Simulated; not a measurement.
A first try at a single point in a Gaussian basis of CH6BFOSi, SMILES OC([SiH3])BF, using the program through its Python package.

`run_energy.py`:
```python
'''Single point of CH6BFOSi.'''

import dft as az
from ase import Atoms
import numpy as np
import pandas as pd

atoms = Atoms(['O', 'C', 'Si', 'B', 'F', 'H', 'H', 'H', 'H', 'H', 'H'], positions=[
    (0.0982, 1.3158, 1.0206),
    (0.2161, 0.0436, 0.5551),
    (-1.2138, -0.4212, -0.6107),
    (1.6746, -0.051, -0.2256),
    (1.8675, 0.7798, -1.3794),
    (-0.6618, 1.3488, 1.6997),
    (0.2677, -0.6605, 1.4176),
    (-2.4186, -0.3211, 0.1218),
    (-1.2051, 0.5169, -1.6996),
    (-0.9818, -1.7972, -1.0542),
    (2.4224, -0.8108, 0.1754),
])
molecule = az.Crystal.molecule_from_ase(atoms)

setup = (
    molecule.calculation()
    .basis(gaussian='def2-SVP')
    .functional('b3lyp')
    .charge(1)
    .forces()
)
rep = setup.session().plan(threads=1).execute().report

for key in ('converged', 'free_energy_ev', 'reference_energy_ev', 'n_frozen', 'n_occupied', 'n_virtual'):
    print(f'{key:22s} {rep[key]}')

symbols = [site.symbol for site in molecule.cartesian_sites]
print('forces (eV/A)')
for symbol, f in zip(symbols, rep['forces_ev_ang']):
    print(f'  {symbol:2s} {f[0]:9.4f} {f[1]:9.4f} {f[2]:9.4f}')

charges = rep['charge_distribution']
table = pd.DataFrame({'atom': symbols, 'mulliken': charges['mulliken_charges_e'], 'lowdin': charges['lowdin_charges_e']})
print(table.round(3).to_string())
print('dipole (e A):', np.round(charges['dipole_moment_e_ang'], 4) + 0.0)
```

```console
$ python run_energy.py
converged              True
free_energy_ev         -14436.449550769656
reference_energy_ev    -14436.449550769656
n_frozen               0
n_occupied             [24, 23]
n_virtual              [80, 81]
forces (eV/A)
  O    -2.2236    0.0711    0.4065
  C     3.1526    0.5439    1.8279
  Si   -0.6945   -0.8977   -2.0149
  B    -1.2760    3.6243   -4.6792
  F    -0.5486   -2.7346    3.9361
  H     1.5691    0.2643   -0.4528
  H    -0.8654   -0.2800   -0.1984
  H    -1.0984    0.2006    1.1784
  H     0.2245    0.6613   -0.5910
  H     0.4082   -0.3948    0.0722
  H     1.3520   -1.0583    0.5150
   atom  mulliken  lowdin
0     O    -0.083   0.363
1     C    -0.104  -0.087
2    Si     0.431   0.509
3     B     0.368  -0.068
4     F    -0.123   0.205
5     H     0.282   0.093
6     H     0.146   0.065
7     H    -0.007  -0.042
8     H     0.021  -0.027
9     H     0.014  -0.017
10    H     0.055   0.005
dipole (e A): [-0.4348 -0.3295  0.8115]
```

The script ran to its end, but the result can't be trusted. Why?

The fault: the net charge is wrong for this system. The change:

```diff
--- before
+++ after
@@ -26,3 +26,2 @@
     .functional('b3lyp')
-    .charge(1)
     .forces()
```

After the fix:

`python run_energy.py` gives:
```text
converged              True
free_energy_ev         -14445.739517990341
reference_energy_ev    -14445.739517990341
n_frozen               0
n_occupied             [24, 24]
n_virtual              [80, 80]
forces (eV/A)
  O    -2.1000    2.9961    2.4459
  C     1.8825   -2.1745   -1.0858
  Si    1.4788   -0.3783    0.1026
  B    -2.8170    2.8819   -2.2132
  F    -0.1367   -2.1825    2.9841
  H     1.6262    0.0941   -1.5450
  H     0.0509   -0.3314   -0.3064
  H    -1.5075    0.0879    0.8150
  H    -0.1245    0.5738   -0.8656
  H    -0.1067   -0.5580   -0.3380
  H     1.7541   -1.0091    0.0064
   atom  mulliken  lowdin
0     O    -0.314   0.103
1     C    -0.067  -0.178
2    Si     0.383   0.341
3     B     0.296  -0.163
4     F    -0.190   0.147
5     H     0.190   0.033
6     H     0.011   0.000
7     H    -0.099  -0.088
8     H    -0.067  -0.069
9     H    -0.101  -0.079
10    H    -0.043  -0.047
dipole (e A): [-0.2253 -0.2667  0.3833]
```

Caveats:
- Total energies depend on the basis set; only differences at equal settings carry meaning.
- The geometry is a force-field or estimated start, not a minimum of this method, and the basis set is short of its limit.
- The Löwdin charges here are taken after orthogonalising the functions within each atom; they differ from plain Löwdin charges, and their signs can be unphysical.
- b3lyp holds the VWN-RPA fit, as in Gaussian; the form of ORCA and Turbomole is b3lyp5.
- It ran for 5.5 s on 1 thread of Arm Neoverse V1, on a shared host, peak memory 0.31 GiB.

(A comment or docstring line of the script was reworded after the run, the code is as it ran; lines on the test bed's own set-up are left out of the output.)
